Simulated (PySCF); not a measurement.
# BSiN2H5 (SMILES N[SiH]1BN1): levels of theory compared

We compute a comparison of 6 runs (HF/3-21G, B3LYP/6-31G*, PBE0/def2-SVP, B3LYP/def2-TZVP, B2PLYP/cc-pVTZ) of BSiN2H5. The job is set up through a Python script.

The results are computed with PySCF 2.14.0.

### Step 1. Starting point

BSiN2H5: 9 atoms, total charge 0, spin state singlet. As SMILES, `N[SiH]1BN1`. The coordinates come from a PBE0-D4/def2-TZVP relaxation. This is one conformer, not always the lowest.

Bond lengths: N1–Si2 1.702 Å, Si2–B3 1.914 Å, Si2–N4 1.755 Å, B3–N4 1.389 Å, N1–H5 1.006 Å, N1–H6 1.005 Å, Si2–H7 1.482 Å, B3–H8 1.190 Å, N4–H9 1.011 Å. Some angles: N1–Si2–B3 127.2°, N1–Si2–N4 121.8°, B3–Si2–N4 44.2°, Si2–B3–N4 61.8°, Si2–N4–B3 74.0°, N1–Si2–H7 105.5°, B3–Si2–H7 127.1°, N4–Si2–H7 113.4°, Si2–N1–H5 122.6°, Si2–N1–H6 123.2°.

### Step 2. Energy and gradient at HF/3-21G (run 1)

run.py reads:

```python
from pyscf import gto

molecule = gto.M(
    atom='''
N       -0.637800       1.588100       0.218200
Si       0.258900       0.175500       0.530500
B       -0.233900      -1.625800       0.110200
N        0.650500      -0.971600      -0.738400
H       -0.221300       2.503300       0.212900
H       -1.561800       1.577300      -0.177300
H        1.441200       0.620900       1.305200
H       -0.741300      -2.702400       0.114400
H        1.134000      -1.211600      -1.592900
''',
    verbose=3,
    max_memory=1860,
    basis='3-21g',
    spin=0,
)

calc0 = molecule.RHF()
calc0.conv_tol = 1e-10
calc0.kernel()
if not calc0.converged:
    calc0 = calc0.newton().run(calc0.mo_coeff, calc0.mo_occ)

e_final = calc0.e_tot
print('E = %.10f Eh' % e_final)
grad = calc0.nuc_grad_method().kernel()
dip = calc0.dip_moment()
pop, q = calc0.mulliken_pop()
```

Run with:

```sh
$ OMP_NUM_THREADS=1 python run.py
```

The program printed:

```text
converged SCF energy = -423.161380341662
[... 9 lines left out ...]
Dipole moment(X, Y, Z, Debye):  0.02500,  1.39767, -1.33818
[... 60 lines left out ...]
charge of    8H =      0.34298
```

It took 2.5 s on 1 thread of Intel Xeon at 2.70GHz, shared host; peak memory 0.12 GiB.

### Step 3. Energy and gradient at B3LYP/6-31G(d) (spherical functions) (run 2)

calc.py reads:

```python
from pyscf import gto, dft

mol = gto.M(
    atom='''
N     -1.205267     3.001074     0.412338
Si     0.489250     0.331647     1.002500
B     -0.442007    -3.072317     0.208248
N      1.229267    -1.836058    -1.395374
H     -0.418196     4.730551     0.402323
H     -2.951374     2.980665    -0.335048
H      2.723473     1.173331     2.466471
H     -1.400854    -5.106796     0.216185
H      2.142949    -2.289592    -3.010145
''',
    max_memory=1860,
    verbose=3,
    unit='bohr',
    basis='6-31g*',
    charge=0,
    spin=0,
)

mf = dft.RKS(mol, xc='b3lyp')
mf.grids.level = 5
mf.conv_tol = 1e-10
mf.kernel()
if not mf.converged:
    mf = mf.newton().run(mf.mo_coeff, mf.mo_occ)

e_final = mf.e_tot
print('E = %.10f Eh' % e_final)
grad = mf.nuc_grad_method().kernel()
mf.analyze()
```

Run with:

```sh
$ OMP_NUM_THREADS=1 python calc.py
```

The program printed:

```text
converged SCF energy = -426.874500784828
[... 19 lines left out ...]
MO #10  energy= -0.840457118813305 occ= 2
[... 11 lines left out ...]
MO #22  energy= 0.0654009362670265 occ= 0
[... 11 lines left out ...]
MO #34  energy= 0.494513289974207  occ= 0
[... 11 lines left out ...]
MO #46  energy= 0.897900001736001  occ= 0
[... 11 lines left out ...]
MO #58  energy= 1.63046093240882   occ= 0
[... 11 lines left out ...]
MO #70  energy= 2.68738111733002   occ= 0
[... 10 lines left out ...]
Dipole moment(X, Y, Z, Debye):  0.09593,  1.44951, -1.57959
```

It took 26 s on 1 thread of Intel Xeon at 2.70GHz, shared host; peak memory 0.72 GiB.

### Step 4. Energy and gradient at B3LYP/6-31G(d) (Cartesian functions) (run 3)

geometry.xyz reads:

```xyz
9
BH5N2Si
N     -0.637800     1.588100     0.218200
Si     0.258900     0.175500     0.530500
B     -0.233900    -1.625800     0.110200
N      0.650500    -0.971600    -0.738400
H     -0.221300     2.503300     0.212900
H     -1.561800     1.577300    -0.177300
H      1.441200     0.620900     1.305200
H     -0.741300    -2.702400     0.114400
H      1.134000    -1.211600    -1.592900
```

calc.py reads:

```python
from pyscf import gto, dft

molecule = gto.Mole()
molecule.atom = 'geometry.xyz'
molecule.spin = 0
molecule.cart = True
molecule.max_memory = 1860
molecule.charge = 0
molecule.verbose = 3
molecule.basis = '6-31g*'
molecule.build()

mf = dft.RKS(molecule)
mf.xc = 'b3lyp'
mf.conv_tol = 1e-10
mf.grids.level = 5
mf.kernel()
if not mf.converged:
    mf = mf.newton().run(mf.mo_coeff, mf.mo_occ)

etot = mf.e_tot
print('E(%s) = %.9f' % ('B3LYP', etot))
grad = mf.nuc_grad_method().kernel()
mf.analyze()
```

Run with:

```sh
$ OMP_NUM_THREADS=1 python calc.py
```

The program printed:

```text
converged SCF energy = -426.878888533203
[... 18 lines left out ...]
MO #9   energy= -0.860915368456821 occ= 2
[... 12 lines left out ...]
MO #22  energy= 0.0641164354220312 occ= 0
[... 12 lines left out ...]
MO #35  energy= 0.515780410426598  occ= 0
[... 12 lines left out ...]
MO #48  energy= 0.938156362214182  occ= 0
[... 12 lines left out ...]
MO #61  energy= 1.81625173881131   occ= 0
[... 12 lines left out ...]
MO #74  energy= 3.82489395825324   occ= 0
[... 10 lines left out ...]
Dipole moment(X, Y, Z, Debye):  0.09307,  1.44459, -1.57703
```

It took 29 s on 1 thread of Intel Xeon at 2.70GHz, shared host; peak memory 0.76 GiB.

Runs 4 to 5 aren't shown in full; the table further down has their settings and results.

### Step 5. The energy at B2PLYP/cc-pVTZ (run 6)

mol.xyz reads:

```xyz
9

N     -0.637800     1.588100     0.218200
Si     0.258900     0.175500     0.530500
B     -0.233900    -1.625800     0.110200
N      0.650500    -0.971600    -0.738400
H     -0.221300     2.503300     0.212900
H     -1.561800     1.577300    -0.177300
H      1.441200     0.620900     1.305200
H     -0.741300    -2.702400     0.114400
H      1.134000    -1.211600    -1.592900
```

calc.py reads:

```python
from pyscf import gto, dft, mp

mol = gto.Mole()
mol.atom = 'mol.xyz'
mol.basis = 'cc-pvtz'
mol.max_memory = 1860
mol.verbose = 3
mol.build()

mf = dft.RKS(mol)
mf.xc = '0.53*HF + 0.47*B88, 0.73*LYP'
mf.grids.level = 5
mf.conv_tol = 1e-10
mf.kernel()
if not mf.converged:
    mf = mf.newton().run(mf.mo_coeff, mf.mo_occ)

pt = mp.MP2(mf, frozen=8).run()
etot = mf.e_tot + 0.27 * pt.e_corr
print('PT2 part  %.8f' % (0.27 * pt.e_corr))
print('E = %.10f Eh' % etot)
mf.analyze()
```

Run with:

```sh
$ OMP_NUM_THREADS=1 python calc.py
```

The program printed:

```text
converged SCF energy = -426.50584524288
[... 33 lines left out ...]
MO #29  energy= 0.193486006433715  occ= 0
[... 32 lines left out ...]
MO #62  energy= 0.970000753203685  occ= 0
[... 32 lines left out ...]
MO #95  energy= 1.85279407262439   occ= 0
[... 32 lines left out ...]
MO #128 energy= 3.46167498849106   occ= 0
[... 32 lines left out ...]
MO #161 energy= 4.5082675290395    occ= 0
[... 32 lines left out ...]
MO #194 energy= 12.2720233012853   occ= 0
[... 10 lines left out ...]
Dipole moment(X, Y, Z, Debye):  0.09595,  1.37414, -1.37085
```

Run time: 1.8 min. Hardware: 1 thread of Intel Xeon at 2.70GHz, shared host; peak memory 2.7 GiB.

### Step 6. Overview of the runs

```tsv
run	level	integration grid	Cartesian functions	energy (Eh)	dipole moment (D)	HOMO energy (eV)	LUMO energy (eV)	wall time
1	HF/3-21G	–	no	-423.161380	1.94	-9.26	4.26	2.5 s
2	B3LYP/6-31G* (spherical functions)	5	no	-426.874501	2.15	-6.14	0.20	26 s
3	B3LYP/6-31G* (Cartesian functions)	5	yes	-426.878889	2.14	-6.15	0.20	29 s
4	PBE0/def2-SVP	5	no	-426.401871	2.20	-6.45	0.14	41 s
5	B3LYP/def2-TZVP	5	no	-426.980335	1.99	-6.39	-0.40	1.7 min
6	B2PLYP/cc-pVTZ	5	no	-426.715873	1.94	-7.56	1.20	1.8 min
```

### Step 7. Summary of results

| quantity | value |
| --- | --- |
| run 6: total energy | -426.71587 Eh |
| run 6: dipole moment (SCF part) | 1.94 D |
| run 6: HOMO energy (SCF part's orbitals) | -7.56 eV |
| run 6: LUMO energy (SCF part's orbitals) | 1.20 eV |
| run 6: HOMO–LUMO gap (SCF part's orbitals) | 8.76 eV |

What this shows: The dipole moment (its size) runs from 1.94 D (HF/3-21G) to 2.20 D (PBE0/def2-SVP). The two ends differ in method and basis. The HOMO–LUMO gap runs from 5.99 eV (B3LYP/def2-TZVP) to 13.51 eV (HF/3-21G). Totals of different functionals can't be ranked against each other. All runs together took 5.1 min, the longest 1.8 min.
